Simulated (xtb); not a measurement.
# C2H7AlN (SMILES C[CH2][Al][NH2]): GFN1-xTB

Aim: the solvation energy at fixed shape (GBSA, thf) of C2H7AlN at GFN1-xTB, from 2 runs. 

The results are computed with xtb 6.7.1.

6 further runs of the same task are left out: 6 set aside as unsound or not needed.

## Step 1: The system as given

C2H7AlN has 11 atoms, charge 0, and is taken as a doublet. As SMILES, `C[CH2][Al][NH2]`. The shape was relaxed beforehand at GFN2-xTB. This is one conformer, not always the lowest.

Bond lengths: C1–C2 1.532 Å, C2–Al3 2.062 Å, Al3–N4 1.792 Å, C1–H5 1.089 Å, C1–H6 1.091 Å, C1–H7 1.090 Å, C2–H8 1.101 Å, C2–H9 1.100 Å, N4–H10 1.015 Å, N4–H11 1.016 Å. Some angles: C1–C2–Al3 115.6°, C2–Al3–N4 132.1°, C1–C2–H8 108.9°, C1–C2–H9 108.7°, Al3–C2–H8 108.2°, Al3–C2–H9 109.6°, C2–C1–H5 110.6°, C2–C1–H6 111.3°, C2–C1–H7 110.8°, Al3–N4–H10 126.0°.

## Step 2: Energy and gradient at GFN1-xTB

Contents of geom.xyz:

```xyz
11
C2H7AlN
C     -0.87613000     1.27371000     0.41296000
C     -0.47316000    -0.04973000     1.07218000
Al     1.13484000    -1.01717000     0.21666000
N      1.53102000    -1.41446000    -1.48542000
H     -1.13701000     1.11638000    -0.63255000
H     -1.73648000     1.71963000     0.91427000
H     -0.05431000     1.98866000     0.44653000
H     -0.23741000     0.13692000     2.13154000
H     -1.34553000    -0.71965000     1.08102000
H      1.40878000    -2.31839000    -1.93114000
H      1.85061000    -0.77280000    -2.20545000
```

On the command line:

```bash
xtb geom.xyz --grad --json -c 0 -u 1 --gfn 1 > out.txt 2> xtb.err
```

Output, cut to the lines that bear on the results:

```text
* xtb version 6.7.1
[...]
          :  # basis functions                  36          :
[...]
          :  # electrons                        23          :
[...]
          :  Hamiltonian                  GFN1-xTB          :
[...]
          :  net charge                          0          :
          :  unpaired electrons                  1          :
[...]
   *** convergence criteria satisfied after 9 iterations ***
[...]
         ::                     SUMMARY                     ::
         :::::::::::::::::::::::::::::::::::::::::::::::::::::
         :: total energy             -12.436339941446 Eh    ::
         :: gradient norm              0.063746239349 Eh/a0 ::
         :: HOMO-LUMO gap              4.549238106834 eV    ::
         ::.................................................::
         :: SCC energy               -12.575225304823 Eh    ::
         :: -> electrostatic           0.029189588122 Eh    ::
         :: repulsion energy           0.141951480095 Eh    ::
         :: dispersion energy         -0.003066116718 Eh    ::
         :: halogen bond corr.         0.000000000000 Eh    ::
         :: add. restraining           0.000000000000 Eh    ::
         :: total charge              -0.000000000000 e     ::
         :::::::::::::::::::::::::::::::::::::::::::::::::::::
[...]
        12        1.0000           -0.3075546              -8.3690 (HOMO)
        13                         -0.1403732              -3.8197 (LUMO)
[...]
     #   Z sym  total        # sym  WBO       # sym  WBO       # sym  WBO
 ---------------------------------------------------------------------------
     1   6 C    3.998 --     2 C    1.015     6 H    0.973     7 H    0.973
                             5 H    0.972
     2   6 C    3.772 --     1 C    1.015     8 H    0.941     9 H    0.934
                             3 Al   0.759
     3  13 Al   2.117 --     4 N    1.083     2 C    0.759
     4   7 N    3.012 --     3 Al   1.083    10 H    0.909    11 H    0.907
     5   1 H    1.005 --     1 C    0.972
     6   1 H    1.007 --     1 C    0.973
     7   1 H    1.004 --     1 C    0.973
     8   1 H    1.006 --     2 C    0.941
     9   1 H    1.002 --     2 C    0.934
    10   1 H    0.958 --     4 N    0.909
    11   1 H    0.957 --     4 N    0.907
[...]
          | TOTAL ENERGY              -12.436339941446 Eh   |
          | GRADIENT NORM               0.063746239349 Eh/α |
          | HOMO-LUMO GAP               4.549238106834 eV   |
           -------------------------------------------------
[...]
```

Standard error:

```text
normal termination of xtb
```

It took 0.03 s on 1 thread of Intel Xeon 6975P-C (Granite Rapids), shared host.

## Step 3: Energy and forces at GFN1-xTB (GBSA thf)

Contents of mol.json:

```json
{
 "schema_name": "qcschema_molecule",
 "schema_version": 2,
 "symbols": [
  "C",
  "C",
  "Al",
  "N",
  "H",
  "H",
  "H",
  "H",
  "H",
  "H",
  "H"
 ],
 "geometry": [
  -1.65564575,
  2.40696306,
  0.7803813,
  -0.89414281,
  -0.09397608,
  2.02612656,
  2.1445368,
  -1.92217272,
  0.40942806,
  2.89320849,
  -2.67294201,
  -2.80703698,
  -2.1486375,
  2.10965245,
  -1.19534626,
  -3.28147162,
  3.24962974,
  1.7277199,
  -0.10263103,
  3.75802275,
  0.84381941,
  -0.44863988,
  0.2587413,
  4.02802682,
  -2.54268319,
  -1.35994141,
  2.04283174,
  2.66220837,
  -4.38112215,
  -3.64932571,
  3.49714606,
  -1.46038035,
  -4.16769648
 ],
 "molecular_charge": 0,
 "molecular_multiplicity": 2
}
```

On the command line:

```bash
xtb mol.json --gbsa thf --grad --gfn 1 -P 1 > out.txt
```

Output, cut to the lines that bear on the results:

```text
* xtb version 6.7.1
[...]
      * Solvation model:               GBSA
        Solvent                        thf
[...]
        Solvent mass                       7.2106E+01 g/mol
[...]
          :  # basis functions                  36          :
[...]
          :  # electrons                        23          :
[...]
          :  Hamiltonian                  GFN1-xTB          :
[...]
          :  net charge                          0          :
          :  unpaired electrons                  0          :
[...]
   *** convergence criteria satisfied after 9 iterations ***
[...]
         ::                     SUMMARY                     ::
         :::::::::::::::::::::::::::::::::::::::::::::::::::::
         :: total energy             -12.450290636284 Eh    ::
         :: total w/o Gsasa/hb       -12.438080948981 Eh    ::
         :: gradient norm              0.066892441469 Eh/a0 ::
         :: HOMO-LUMO gap              4.601180982355 eV    ::
         ::.................................................::
         :: SCC energy               -12.589176000467 Eh    ::
         :: -> electrostatic           0.031793084542 Eh    ::
         :: -> Gsolv                  -0.014222009645 Eh    ::
         ::    -> Gelec               -0.002012322342 Eh    ::
         ::    -> Gsasa               -0.010795620696 Eh    ::
         ::    -> Ghb                 -0.004262775516 Eh    ::
         ::    -> Gshift               0.002848708909 Eh    ::
         :: repulsion energy           0.141951480902 Eh    ::
         :: dispersion energy         -0.003066116719 Eh    ::
         :: halogen bond corr.         0.000000000000 Eh    ::
[...]
        12        1.0000           -0.3112440              -8.4694 (HOMO)
        13                         -0.1421537              -3.8682 (LUMO)
[...]
          | TOTAL ENERGY              -12.450290636284 Eh   |
          | GRADIENT NORM               0.066892441469 Eh/α |
          | HOMO-LUMO GAP               4.601180982355 eV   |
           -------------------------------------------------
[...]
```

Standard error:

```text
normal termination of xtb
```

Wall time 0.029 s (1 thread of Intel Xeon 6975P-C (Granite Rapids), shared host).

## Step 4: Outcome

Level: GFN1-xTB.

| quantity | value |
| --- | --- |
| gas phase: total energy | -12.43634 Eh |
| gas phase: dipole moment | 0.39 D |
| gas phase: HOMO energy (partly filled) | -8.37 eV |
| gas phase: LUMO energy | -3.82 eV |
| gas phase: dispersion energy | -8.05 kJ/mol |
| gas phase: largest force on an atom | 2.042 eV/Å |
| GBSA, thf: total energy | -12.45029 Eh |
| GBSA, thf: dipole moment | 0.43 D |
| GBSA, thf: HOMO energy (partly filled) | -8.47 eV |
| GBSA, thf: LUMO energy | -3.87 eV |
| GBSA, thf: dispersion energy | -8.05 kJ/mol |
| GBSA, thf: solvent term in the energy | -37.3 kJ/mol |
| GBSA, thf: largest force on an atom | 2.122 eV/Å |
| energy change from gas to solvent at fixed shape | -0.380 eV |

In words: The solvent model (GBSA, thf) lowers the energy by 0.38 eV (−36.6 kJ/mol) at the same shape. The largest force (GBSA, thf) is 2.12 eV/Å: the shape isn't a stationary point for this species at this level. The largest force (gas phase) is 2.04 eV/Å: the shape isn't a stationary point for this species at this level. Mulliken charges (GBSA, thf) run from -0.64 on N4 to +0.28 on Al3.
